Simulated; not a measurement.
**Sn2BrF: one candidate of a structure search**

Where does this trial cell of Sn2BrF go when cell and atoms are let free?

Computed with an electronic-structure code (DFT PBE, scalar-relativistic, plane waves, PAW, unless a step's input says otherwise).

## Step 1: Starting point

Symmetry: I4/mmm, No. 139, tetragonal system. The conventional cell has a = 5.736 Å, b = 5.736 Å, c = 7.598 Å, α = 90.00°, β = 90.00°, γ = 90.00°. Sn (site symmetry 4mm) is surrounded by 1 Br at 1.90 Å and 1 F at 1.90 Å. Br (site symmetry 4/mmm) is surrounded by 2 Sn at 1.90 Å. Around F (site symmetry 4/mmm) lie 2 Sn at 1.90 Å.

As a file:

```
CELL_PARAMETERS angstrom
-2.86816 2.86816 3.79879
2.86816 -2.86816 3.79879
2.86816 2.86816 -3.79879
ATOMIC_POSITIONS crystal
Sn 0.75007 0.75007 0.00000
Sn 0.24993 0.24993 0.00000
Br 0.00000 0.00000 0.00000
F 0.50000 0.50000 0.00000
```

Recipe of the guess: random cell by space group and Wyckoff sites (I4/mmm, No. 139). Lengths come from tabulated atomic sizes and are only a guess.

## Step 2: A first look at the guess

The input, input.yaml:

```yaml
crystal:
  lattice:
    - [-2.868164, 2.868164, 3.79878999]
    - [2.868164, -2.868164, 3.79878999]
    - [2.868164, 2.868164, -3.79878999]
  atoms:
    - { symbol: Sn, position: [0.75007449, 0.75007449, 0.0] }
    - { symbol: Sn, position: [0.24992551, 0.24992551, 0.0] }
    - { symbol: Br, position: [0.0, 0.0, 0.0] }
    - { symbol: F, position: [0.5, 0.5, 0.0] }
basis:
  ecutwfc: 420
kpoints:
  mp_grid: { grid: [4, 4, 4] }
hamiltonian:
  xc: pbe
scf:
  occupations: { method: gaussian, width: 0.1 }
  lower_state_search: "off"
output:
  forces: true
  stress: true
  eigenvalues: true
```

Run with:

```
$ dft run input.yaml --threads 1 --pin off --max-ram 2560MiB --backend cpu --events-out ev --progress --plain --runs-dir out
```

What it wrote, shortened:

```text
Warning: RAYON_NUM_THREADS=1 ignored (pool sized by the plan → 1); use --threads N
[...]
Pseudopotentials: kind: paw
Pseudopotential: Sn, paw, valence charge 14, recommended cutoff 420 eV (normal), Sn.paw
Pseudopotential: Br, paw, valence charge 7, recommended cutoff 420 eV (normal), Br.paw
Pseudopotential: F, paw, valence charge 7, recommended cutoff 420 eV (normal), F.paw
Functional definition: PBE
[...]
Crystal: 4 atoms, lattice volume = 125.001 Å³
Basis set: ecut = 420 eV, 2453 PW (Γ), exchange–correlation on 80×80×80 points (8 copies of the dense FFT grid, shifted against one another)
Bands: 26, of which v1, the nominal top of the filled ones, is band 21 counted from 1 (20 counted from 0)
Symmetry: 16 space group operations
[...]
SCF converged after 7 iterations
Free energy (F): -15623.951411 eV
[...]
E sigma→0 (E₀):  -15623.947646 eV
Entropy (-TS):   -0.007530 eV (-1.883 meV/atom)
Fermi energy:    5.918554 eV
[...]
--- Forces (eV/Å), atoms counted from 1 ---
  atom   1  Sn     0.00000000    -0.00000000   -19.98833729
  atom   2  Sn    -0.00000000     0.00000000    19.98833729
  atom   3  Br    -0.00000000     0.00000000    -0.00000000
  atom   4  F      0.00000000    -0.00000000     0.00000000
[...]
--- Stress (GPa, compression-positive) ---
       -4.257792       0.000000       0.000000
        0.000000      -4.257792       0.000000
        0.000000       0.000000     157.774241
  P = ⅓ Tr σ = 49.7529 GPa (497.529 kbar)
--- Band table (eV; the first three rows and the last of 13) ---
[... band rows left out ...]
[...]
```

It took 3.4 s on 1 thread of Intel Xeon Platinum 8259CL at 2.50GHz (Skylake/Cascade Lake), shared host; peak memory 0.44 GiB.

From the probe: pressure 49.8 GPa, largest force 19.99 eV/Å, gap on this mesh none (metal). A guess like this is first relaxed loosely on the coarse mesh.

## Step 3: Rough relaxation on the coarse mesh

Edit input.yaml of step 2 so:

```diff
@@ -23 +23,6 @@
   eigenvalues: true
+relax:
+  adjacent_minimum: "off"
+  f_tol: 0.04
+  max_steps: 70
+  cell: { stress_tol: 0.4 }
```

Run with:

```
$ dft run input.yaml --threads 1 --pin off --max-ram 2560MiB --backend cpu --events-out ev --progress --plain --runs-dir out
```

What it wrote:

```text
Warning: RAYON_NUM_THREADS=1 ignored (pool sized by the plan → 1); use --threads N
Engine: dft, x86_64-unknown-linux-gnu
Pseudopotentials: kind: paw
Pseudopotential: Sn, paw, valence charge 14, recommended cutoff 420 eV (normal), Sn.paw
Pseudopotential: Br, paw, valence charge 7, recommended cutoff 420 eV (normal), Br.paw
Pseudopotential: F, paw, valence charge 7, recommended cutoff 420 eV (normal), F.paw
Functional definition: PBE
  parameter kappa = 0.804
  parameter beta = 0.06672455060314922
  exchange = pbe_x(kappa = kappa, mu = beta*pi^2/3)
  correlation = pbe_c(beta = beta)
Crystal: 4 atoms, lattice volume = 125.001 Å³
Basis set: ecut = 420 eV, 2453 PW (Γ), exchange–correlation on 80×80×80 points (8 copies of the dense FFT grid, shifted against one another)
Bands: 26, of which v1, the nominal top of the filled ones, is band 21 counted from 1 (20 counted from 0)
Symmetry: 16 space group operations
Space group: I4/mmm (ITA 139), of the structure as read, at distance tolerance 5.0e-5 Å
k-points: 13 of 64
Non-local potential: Sn, projectors of the file, l = 0: 2, l = 1: 2, l = 2: 2, l = 3: 2
Non-local potential: Br, projectors of the file, l = 0: 2, l = 1: 2, l = 2: 2
Non-local potential: F, projectors of the file, l = 0: 2, l = 1: 2, l = 2: 1
PAW form: soft (Blöchl's): semilocal exchange-correlation on the pseudo side does not see the compensation charge
PAW one-centre angular grid: Sn, 590 points (default); XC on 64 Gauss nodes
PAW one-centre angular grid: Br, 110 points (default); XC on 64 Gauss nodes
PAW one-centre angular grid: F, 110 points (default); XC on 64 Gauss nodes
Initial density: superposition of atomic densities (neutral atoms: chi_scale 0, normalization atom), corrected by the library's trained network
Initial wavefunctions: pseudopotential atomic-orbital guess
Functional: x = pbe(κ = 0.804, μ = 0.2195149727645171), c = pbe(β = 0.06672455060314922)
SCF iter   1: F=—  HF=-15624.022490 eV  |F-HF|=—  |Δ(HF+E_count)|=         —  Δρ=1.36e-2  dr2=2.12e-1  ethr=1.77e-3  ⟨swp⟩=7.5  Hψ=1937  notcnv=0
preconditioner: auto → LDOS  [insulator: Δε(μ)=0.120 eV  Ē_g=8.886 eV  σ=0.100 eV  W_gap=0.54  n_scr=26 (ndim 8)  ℏωp=14.1 eV  f_vac=0.165  D(μ)=1.36/eV (n_scr^D=8)  ε∞_Penn≈3.5  β→1.0]
SCF iter   2: F=—  HF=-15623.961720 eV  |F-HF|=—  |Δ(HF+E_count)|=   6.08e-2  Δρ=5.07e-3  dr2=2.65e-2  ethr=5.05e-4  ⟨swp⟩=3.0  Hψ=819  notcnv=0  defer=8
SCF iter   3: F=—  HF=-15623.951939 eV  |F-HF|=—  |Δ(HF+E_count)|=   9.78e-3  Δρ=1.05e-3  dr2=1.44e-3  ethr=6.30e-5  ⟨swp⟩=2.5  Hψ=652  notcnv=0  defer=8
SCF iter   4: F=—  HF=-15623.951432 eV  |F-HF|=—  |Δ(HF+E_count)|=   5.07e-4  Δρ=3.06e-4  dr2=1.17e-4  ethr=3.43e-6  ⟨swp⟩=2.4  Hψ=596  notcnv=0  defer=8
SCF iter   5: F=—  HF=-15623.951403 eV  |F-HF|=—  |Δ(HF+E_count)|=   2.94e-5  Δρ=5.66e-5  dr2=4.12e-6  ethr=2.79e-7  ⟨swp⟩=2.2  Hψ=595  notcnv=0  defer=8
SCF iter   6: F=—  HF=-15623.951411 eV  |F-HF|=—  |Δ(HF+E_count)|=   8.21e-6  Δρ=2.56e-5  dr2=6.36e-7  ethr=9.80e-9  ⟨swp⟩=2.1  Hψ=607  notcnv=0  defer=8
SCF iter   7: F=-15623.951411 eV  HF=-15623.951411 eV  |F-HF|=1.94e-8  |Δ(HF+E_count)|=   2.56e-8  Δρ=4.35e-6  dr2=1.84e-8  ethr=2.38e-10  ⟨swp⟩=10.6  Hψ=2002  notcnv=0
SCF 1 converged in 7 iterations: F = -15623.951411 eV  dr2 = 1.84e-8
relax step   1: F+E_penalty+E_count = -15623.95141123 eV  Δ(F+E_penalty+E_count) = +0.000e0 eV  max|allowed force component| = 1.999e1 eV/Å  Δτ_max = 0.0000 Å  P = +49.753 GPa  Ω = 125.001 Å³  (7 SCF iters, dr2 threshold 1.00e-7 eV, accepted)
Crystal: 4 atoms, lattice volume = 130.680 Å³
Basis set: ecut = 420 eV, 2597 PW (Γ), exchange–correlation on 80×80×80 points (8 copies of the dense FFT grid, shifted against one another)
Initial density: handed on by an earlier stage of this run
Initial wavefunctions: those handed on with the density
iter 1 solved again at ethr=5.31e-4 eV; its pass at ethr=3.10e-3 eV (dr2=2.23e-1 eV) is discarded
SCF iter   1: F=—  HF=-15631.722411 eV  |F-HF|=—  |Δ(HF+E_count)|=         —  Δρ=1.55e-2  dr2=2.23e-1  ethr=5.31e-4  ⟨swp⟩=1.0  Hψ=2215  notcnv=0
preconditioner: auto → LDOS  [metal: Δε(μ)=0.044 eV  Ē_g=8.788 eV  σ=0.100 eV  W_gap=0.24  n_scr=26 (ndim 8)  ℏωp=13.8 eV  f_vac=0.166  D(μ)=5.65/eV (n_scr^D=58)  β→1.0]
SCF iter   2: F=—  HF=-15631.700273 eV  |F-HF|=—  |Δ(HF+E_count)|=   2.21e-2  Δρ=1.04e-2  dr2=1.41e-1  ethr=5.30e-4  ⟨swp⟩=3.2  Hψ=769  notcnv=0
SCF iter   3: F=—  HF=-15631.634895 eV  |F-HF|=—  |Δ(HF+E_count)|=   6.54e-2  Δρ=1.86e-3  dr2=7.19e-3  ethr=3.36e-4  ⟨swp⟩=2.8  Hψ=679  notcnv=0
SCF iter   4: F=—  HF=-15631.634186 eV  |F-HF|=—  |Δ(HF+E_count)|=   7.09e-4  Δρ=1.14e-3  dr2=2.33e-3  ethr=1.71e-5  ⟨swp⟩=2.8  Hψ=621  notcnv=0
SCF iter   5: F=—  HF=-15631.633759 eV  |F-HF|=—  |Δ(HF+E_count)|=   4.27e-4  Δρ=3.89e-4  dr2=3.26e-4  ethr=5.55e-6  ⟨swp⟩=2.2  Hψ=471  notcnv=0
SCF iter   6: F=—  HF=-15631.633611 eV  |F-HF|=—  |Δ(HF+E_count)|=   1.48e-4  Δρ=1.59e-4  dr2=3.22e-5  ethr=7.76e-7  ⟨swp⟩=2.0  Hψ=620  notcnv=0
SCF iter   7: F=—  HF=-15631.633603 eV  |F-HF|=—  |Δ(HF+E_count)|=   8.48e-6  Δρ=3.83e-5  dr2=2.08e-6  ethr=7.66e-8  ⟨swp⟩=2.0  Hψ=623  notcnv=0
SCF iter   8: F=-15631.633604 eV  HF=-15631.633604 eV  |F-HF|=1.44e-8  |Δ(HF+E_count)|=   1.83e-6  Δρ=8.48e-6  dr2=1.97e-7  ethr=9.52e-10  ⟨swp⟩=8.9  Hψ=1878  notcnv=0
SCF 2 converged in 8 iterations: F = -15631.633604 eV  dr2 = 1.97e-7
relax step   2: F+E_penalty+E_count = -15631.63360436 eV  Δ(F+E_penalty+E_count) = -7.682e0 eV  max|allowed force component| = 3.099e0 eV/Å  Δτ_max = 0.1397 Å  P = +28.986 GPa  Ω = 130.680 Å³  energy of the carried Pulay correction = -6.667e-3 eV  (8 SCF iters, dr2 threshold 4.00e-7 eV, accepted)
Crystal: 4 atoms, lattice volume = 135.506 Å³
Basis set: ecut = 420 eV, 2661 PW (Γ), exchange–correlation on 80×80×80 points (8 copies of the dense FFT grid, shifted against one another)
iter 1 solved again at ethr=2.15e-4 eV; its pass at ethr=3.10e-3 eV (dr2=9.03e-2 eV) is discarded
SCF iter   1: F=—  HF=-15634.785546 eV  |F-HF|=—  |Δ(HF+E_count)|=         —  Δρ=6.00e-3  dr2=9.09e-2  ethr=2.15e-4  ⟨swp⟩=1.1  Hψ=2102  notcnv=0
preconditioner: auto → LDOS  [metal: Δε(μ)=0.046 eV  Ē_g=8.427 eV  σ=0.100 eV  W_gap=0.25  n_scr=26 (ndim 8)  ℏωp=13.5 eV  f_vac=0.156  D(μ)=4.60/eV (n_scr^D=26)  β→1.0]
SCF iter   2: F=—  HF=-15634.769132 eV  |F-HF|=—  |Δ(HF+E_count)|=   1.64e-2  Δρ=5.71e-3  dr2=4.06e-2  ethr=2.15e-4  ⟨swp⟩=2.5  Hψ=690  notcnv=0
SCF iter   3: F=—  HF=-15634.759292 eV  |F-HF|=—  |Δ(HF+E_count)|=   9.84e-3  Δρ=2.07e-3  dr2=1.13e-2  ethr=9.67e-5  ⟨swp⟩=2.0  Hψ=753  notcnv=0  defer=1
SCF iter   4: F=—  HF=-15634.756206 eV  |F-HF|=—  |Δ(HF+E_count)|=   3.09e-3  Δρ=7.75e-4  dr2=1.76e-3  ethr=2.69e-5  ⟨swp⟩=2.2  Hψ=582  notcnv=0  defer=1
SCF iter   5: F=—  HF=-15634.755619 eV  |F-HF|=—  |Δ(HF+E_count)|=   5.87e-4  Δρ=2.02e-4  dr2=1.24e-4  ethr=4.19e-6  ⟨swp⟩=2.4  Hψ=462  notcnv=0  defer=1
SCF iter   6: F=—  HF=-15634.755564 eV  |F-HF|=—  |Δ(HF+E_count)|=   5.54e-5  Δρ=7.71e-5  dr2=1.76e-5  ethr=2.96e-7  ⟨swp⟩=2.2  Hψ=489  notcnv=0  defer=1
SCF iter   7: F=—  HF=-15634.755561 eV  |F-HF|=—  |Δ(HF+E_count)|=   2.25e-6  Δρ=4.45e-5  dr2=3.52e-6  ethr=4.18e-8  ⟨swp⟩=2.0  Hψ=595  notcnv=0  defer=1
SCF iter   8: F=-15634.755560 eV  HF=-15634.755560 eV  |F-HF|=5.00e-8  |Δ(HF+E_count)|=   1.61e-6  Δρ=7.86e-6  dr2=1.12e-7  ethr=9.52e-10  ⟨swp⟩=7.0  Hψ=2019  notcnv=0
SCF 3 converged in 8 iterations: F = -15634.755560 eV  dr2 = 1.12e-7
relax step   3: F+E_penalty+E_count = -15634.75555972 eV  Δ(F+E_penalty+E_count) = -3.122e0 eV  max|allowed force component| = 2.111e0 eV/Å  Δτ_max = 0.0075 Å  P = +19.707 GPa  Ω = 135.506 Å³  energy of the carried Pulay correction = -1.211e-2 eV  (8 SCF iters, dr2 threshold 4.00e-7 eV, accepted)
[... from here on, the SCF cycles and remarks between the steps are left out ...]
relax step   4: F+E_penalty+E_count = -15636.90846718 eV  Δ(F+E_penalty+E_count) = -2.153e0 eV  max|allowed force component| = 9.661e-1 eV/Å  Δτ_max = 0.0181 Å  P = +12.117 GPa  Ω = 139.920 Å³  energy of the carried Pulay correction = -1.691e-2 eV  (8 SCF iters, dr2 threshold 4.00e-7 eV, accepted)
relax step   5: F+E_penalty+E_count = -15638.28463635 eV  Δ(F+E_penalty+E_count) = -1.376e0 eV  max|allowed force component| = 4.381e-1 eV/Å  Δτ_max = 0.0150 Å  P = +6.258 GPa  Ω = 142.839 Å³  energy of the carried Pulay correction = -2.000e-2 eV  (7 SCF iters, dr2 threshold 4.00e-7 eV, accepted)
relax step   6: F+E_penalty+E_count = -15639.15513674 eV  Δ(F+E_penalty+E_count) = -8.705e-1 eV  max|allowed force component| = 2.215e-1 eV/Å  Δτ_max = 0.0140 Å  P = +1.705 GPa  Ω = 141.012 Å³  energy of the carried Pulay correction = -1.807e-2 eV  (8 SCF iters, dr2 threshold 4.00e-7 eV, accepted)
relax step   7: F+E_penalty+E_count = -15639.73124188 eV  Δ(F+E_penalty+E_count) = -5.761e-1 eV  max|allowed force component| = 1.152e-1 eV/Å  Δτ_max = 0.0127 Å  P = -0.983 GPa  Ω = 130.506 Å³  energy of the carried Pulay correction = -6.467e-3 eV  (7 SCF iters, dr2 threshold 4.00e-7 eV, accepted)
relax step   8: F+E_penalty+E_count = -15640.10569314 eV  Δ(F+E_penalty+E_count) = -3.745e-1 eV  max|allowed force component| = 9.202e-2 eV/Å  Δτ_max = 0.0088 Å  P = -1.805 GPa  Ω = 118.380 Å³  energy of the carried Pulay correction = +8.166e-3 eV  (7 SCF iters, dr2 threshold 4.00e-7 eV, accepted)
relax step   9: F+E_penalty+E_count = -15640.33214787 eV  Δ(F+E_penalty+E_count) = -2.265e-1 eV  max|allowed force component| = 1.100e-1 eV/Å  Δτ_max = 0.0080 Å  P = -1.070 GPa  Ω = 106.138 Å³  energy of the carried Pulay correction = +2.450e-2 eV  (7 SCF iters, dr2 threshold 4.00e-7 eV, accepted)
relax step  10: F+E_penalty+E_count = -15640.35650115 eV  Δ(F+E_penalty+E_count) = -2.435e-2 eV  max|allowed force component| = 1.293e-1 eV/Å  Δτ_max = 0.0076 Å  P = +0.510 GPa  Ω = 98.527 Å³  energy of the carried Pulay correction = +3.556e-2 eV  (7 SCF iters, dr2 threshold 4.00e-7 eV, accepted)
relax step  11: F+E_penalty+E_count = -15640.36335714 eV  Δ(F+E_penalty+E_count) = -6.856e-3 eV  max|allowed force component| = 2.474e-2 eV/Å  Δτ_max = 0.0026 Å  P = +0.051 GPa  Ω = 101.232 Å³  energy of the carried Pulay correction = +3.155e-2 eV  (6 SCF iters, dr2 threshold 4.00e-7 eV, accepted)
relax step  12: F+E_penalty+E_count = -15640.59320990 eV  Δ(F+E_penalty+E_count) = -2.299e-1 eV  max|allowed force component| = 7.346e-2 eV/Å  Δτ_max = 0.0000 Å  P = +2.354 GPa  Ω = 101.232 Å³  stress off target by 6.95e0 GPa  SCF on the basis re-selected at this cell (its energy is not comparable with the rows above)  (7 SCF iters)
relax step  13: F+E_penalty+E_count = -15640.64222438 eV  Δ(F+E_penalty+E_count) = -4.901e-2 eV  max|allowed force component| = 2.673e-2 eV/Å  Δτ_max = 0.0351 Å  P = -0.573 GPa  Ω = 104.608 Å³  energy of the carried Pulay correction = -3.159e-3 eV  (7 SCF iters, dr2 threshold 4.00e-7 eV, accepted)
relax step  14: F+E_penalty+E_count = -15640.64800160 eV  Δ(F+E_penalty+E_count) = -5.777e-3 eV  max|allowed force component| = 3.085e-2 eV/Å  Δτ_max = 0.0088 Å  P = -0.059 GPa  Ω = 103.811 Å³  energy of the carried Pulay correction = -2.422e-3 eV  (6 SCF iters, dr2 threshold 4.00e-7 eV, accepted)
Basis set: ecut = 420 eV, 1993 PW (Γ), exchange–correlation on 90×90×90 points (8 copies of the dense FFT grid, shifted against one another)
iter 1 solved again at ethr=7.61e-8 eV; its pass at ethr=3.10e-3 eV (dr2=3.19e-5 eV) is discarded
SCF iter   1: F=—  HF=-15640.651163 eV  |F-HF|=—  |Δ(HF+E_count)|=         —  Δρ=2.04e-4  dr2=5.44e-6  ethr=7.61e-8  ⟨swp⟩=4.3  Hψ=2727  notcnv=0
preconditioner: auto → LDOS  [metal: Δε(μ)=0.074 eV  Ē_g=17.180 eV  σ=0.100 eV  W_gap=0.39  n_scr=30 (ndim 8)  ℏωp=23.6 eV  f_vac=0.027  D(μ)=1.88/eV (n_scr^D=10)  β→1.0]
SCF iter   2: F=—  HF=-15640.651263 eV  |F-HF|=—  |Δ(HF+E_count)|=   1.00e-4  Δρ=1.41e-4  dr2=1.29e-5  ethr=1.29e-8  ⟨swp⟩=2.1  Hψ=607  notcnv=0
SCF iter   3: F=—  HF=-15640.651263 eV  |F-HF|=—  |Δ(HF+E_count)|=   2.24e-7  Δρ=9.38e-5  dr2=6.83e-6  ethr=1.29e-8  ⟨swp⟩=2.2  Hψ=609  notcnv=0
SCF iter   4: F=—  HF=-15640.651255 eV  |F-HF|=—  |Δ(HF+E_count)|=   7.99e-6  Δρ=3.74e-5  dr2=1.03e-6  ethr=1.29e-8  ⟨swp⟩=2.0  Hψ=396  notcnv=0
SCF iter   5: F=—  HF=-15640.651314 eV  |F-HF|=—  |Δ(HF+E_count)|=   5.89e-5  Δρ=7.15e-6  dr2=3.89e-8  ethr=2.45e-9  ⟨swp⟩=2.0  Hψ=589  notcnv=0
SCF iter   6: F=-15640.651314 eV  HF=-15640.651314 eV  |F-HF|=3.20e-10  |Δ(HF+E_count)|=   8.88e-9  Δρ=8.27e-7  dr2=4.20e-10  ethr=6.10e-12  ⟨swp⟩=4.5  Hψ=1516  notcnv=0
SCF 15 converged in 6 iterations: F = -15640.651314 eV  dr2 = 4.20e-10
relax step  15: F+E_penalty+E_count = -15640.65131427 eV  Δ(F+E_penalty+E_count) = -3.313e-3 eV  max|allowed force component| = 3.065e-2 eV/Å  Δτ_max = 0.0000 Å  P = -0.013 GPa  Ω = 103.811 Å³  stress off target by 1.08e-1 GPa  SCF on the basis re-selected at this cell (its energy is not comparable with the rows above)  (6 SCF iters)
basis re-selected at this cell: Δ(F+E_penalty+E_count) = -3.313e-3 eV, ΔP = +0.046 GPa vs the last step (what re-selecting the basis moved, of the pressure what is left beyond the Pulay correction that the steps carried, after the strain that the cell walked since its last selection, with what the two solves' SCF thresholds leave and, on support functions, any second-order correction that the steps lacked; it is no measure of the basis error at this ecutwfc). The dense FFT grid was sized anew with the basis: this SCF ran on 45×45×45 points, the steps before it on 40×40×40, so part of this shift can come from that change (see relax.cell in the input reference). This SCF's stress stands 1.08e-1 GPa from its target on what of the cell is left free (relax.cell.stress_tol is 4.00e-1 GPa) and its largest allowed force component is 3.06e-2 eV/Å (relax.f_tol is 4.00e-2 eV/Å): within both
SCF converged after 6 iterations
Free energy (F): -15640.651314 eV
Harris-Foulkes:  -15640.651314 eV  (|F-HF|=3.20e-10)
Internal energy: -15640.641921 eV  (E = F + TS)
E sigma→0 (E₀):  -15640.646617 eV
Entropy (-TS):   -0.009394 eV (-2.348 meV/atom)
Fermi energy:    6.316784 eV
--- Per-component energies (eV) ---
  E_band       = -306.894846
  E_kinetic    = 708.774735
  E_local      = -3027.513479  (includes V_loc(G=0)·N_el)
  E_nonlocal   = 78.507855
  E_hartree    = 1555.862429
  E_xc         = -1108.206036
  E_vxc        = -395.814576  (∫ρ·V_xc dr)
  E_paw        = -10716.411423  (= ΣΔE_a)
  E_vpaw       = -782.575597  (= ΣTr[D̂ρ^β])
  E_aug_tail   = 0.002043  (compensation charges beyond the density's cutoff)
  E_ewald      = -3131.658045
  E_smearing   = -0.009394  (= −TS)
  E_closure    = -0.000000  (closes the sum)
  Σ components = -15640.651314   (vs F -15640.651314, Δ=0.00e0)
--- Forces (eV/Å), atoms counted from 1 ---
  atom   1  Sn    -0.00000000     0.00000000     0.03064949
  atom   2  Sn     0.00000000     0.00000000    -0.03064949
  atom   3  Br     0.00000000     0.00000000     0.00000000
  atom   4  F     -0.00000000     0.00000000     0.00000000
  max |Σ_I F_I| component: 2.08e-17 eV/Å
--- Stress (GPa, compression-positive) ---
        0.034888       0.000000       0.000000
        0.000000       0.034888       0.000000
        0.000000      -0.000000      -0.107911
  P = ⅓ Tr σ = -0.0127 GPa (-0.127 kbar)
--- Band table (eV; the first three rows and the last of 13) ---
  k-point 0: bands = ["-16.9787", "-15.2517", "-15.1769", "-15.1438", "-15.1383", "-15.1383", "-15.1133", "-15.1133", "-15.0588", "-14.9941", "-14.8904", "-7.9224", "-1.6760", "-0.7001", "1.8812", "2.0061", "2.0061", "4.8503", "4.8503", "5.6640", "5.6640", "5.6910", "10.1250", "10.8021", "11.4022", "12.0973"]
  k-point 1: bands = ["-16.9731", "-15.2066", "-15.1863", "-15.1442", "-15.1416", "-15.1178", "-15.1148", "-15.1108", "-15.0824", "-15.0445", "-14.8659", "-7.8675", "-0.9791", "-0.9270", "1.3014", "1.8593", "2.1054", "4.2914", "4.4124", "4.7093", "4.9986", "7.5841", "9.2197", "9.9925", "11.5600", "12.1180"]
  k-point 2: bands = ["-16.9680", "-15.2126", "-15.1440", "-15.1431", "-15.1395", "-15.1147", "-15.1119", "-15.1076", "-15.1075", "-15.0882", "-14.8425", "-7.7963", "-1.3575", "0.7111", "1.2294", "1.2832", "1.7048", "3.6004", "3.7587", "4.6237", "5.0998", "5.6668", "8.9942", "10.9213", "12.4502", "12.4683"]
  k-point 12: bands = ["-16.9687", "-15.2516", "-15.2059", "-15.1770", "-15.1350", "-15.1350", "-15.1161", "-15.1161", "-15.0588", "-14.9942", "-14.8365", "-7.8331", "-3.0632", "0.9793", "1.8407", "1.8407", "3.0787", "4.5254", "4.5254", "4.8103", "6.7869", "6.7869", "7.3615", "10.1927", "11.7920", "11.7920"]
--- Relaxed structure (13 steps of the walk, 13 accepted, 2 SCFs on fresh bases) ---
  F+E_penalty+E_count = -15640.65131427 eV   max|allowed force component| = 3.065e-2 eV/Å   (the final SCF, on the basis selected at the relaxed cell)
  cell:  # Å, volume = 103.8106 Å³
    - [-2.253631759131002, 2.253631759131002, 5.109940084534343]
    - [2.253631759131002, -2.253631759131002, 5.109940084534343]
    - [2.253631759131002, 2.253631759131002, -5.109940084534343]
  atoms:
    - { symbol: Sn, position: [0.7157967274483588, 0.7157967274483588, -3.6335496271536454e-35] }
    - { symbol: Sn, position: [0.2842032725516413, 0.2842032725516413, -3.700410365813992e-35] }
    - { symbol: Br, position: [7.991402764961514e-19, 7.991402764961514e-19, -1.2801417927264325e-35] }
    - { symbol: F, position: [0.5, 0.5, -6.708008362749267e-35] }
```

Run time: 54 s. Hardware: 1 thread of Intel Xeon Platinum 8259CL at 2.50GHz (Skylake/Cascade Lake), shared host; peak memory 0.48 GiB.

Step by step:

| step | energy from step 1 (eV/cell) | largest force component (eV/Å) | pressure (GPa) | volume (Å³) |
| --- | --- | --- | --- | --- |
| 1 | 0.0000 | 19.9883 | 49.75 | 125.00 |
| 2 | -7.6822 | 3.0988 | 28.99 | 130.68 |
| 3 | -10.8041 | 2.1113 | 19.71 | 135.51 |
| 4 | -12.9571 | 0.9661 | 12.12 | 139.92 |
| 5 | -14.3332 | 0.4381 | 6.26 | 142.84 |
| 6 | -15.2037 | 0.2215 | 1.71 | 141.01 |
| 7 | -15.7798 | 0.1152 | -0.98 | 130.51 |
| 8 | -16.1543 | 0.0920 | -1.81 | 118.38 |
| 9 | -16.3807 | 0.1100 | -1.07 | 106.14 |
| 10 | -16.4051 | 0.1293 | 0.51 | 98.53 |
| 11 | -16.4119 | 0.0247 | 0.05 | 101.23 |
| 12 | -16.6418 | 0.0735 | 2.35 | 101.23 |
| 13 | -16.6908 | 0.0267 | -0.57 | 104.61 |
| 14 | -16.6966 | 0.0308 | -0.06 | 103.81 |
| 15 | -16.6999 | 0.0306 | -0.01 | 103.81 |

Step 1 is the start. Steps 12, 15 each repeat the geometry before them on a plane-wave basis chosen anew, so the energy can jump there without any move.

Lengths and angles in the start's conventional setting:

|  | before | after | change |
| --- | --- | --- | --- |
| a (Å) | 5.736 | 4.507 | -21.4 % |
| b (Å) | 5.736 | 4.507 | -21.4 % |
| c (Å) | 7.598 | 10.220 | +34.5 % |
| volume (Å³/atom) | 31.25 | 25.95 | -17.0 % |
| shortest distance (Å) | 1.899 | 2.205 | +16.1 % |
| space group (0.01 Å) | I4/mmm | I4/mmm | same |

Forces and stress were held to the start's 16 operations: a distortion of lower symmetry was not tested.

(Part 1 of 3 ends here.)
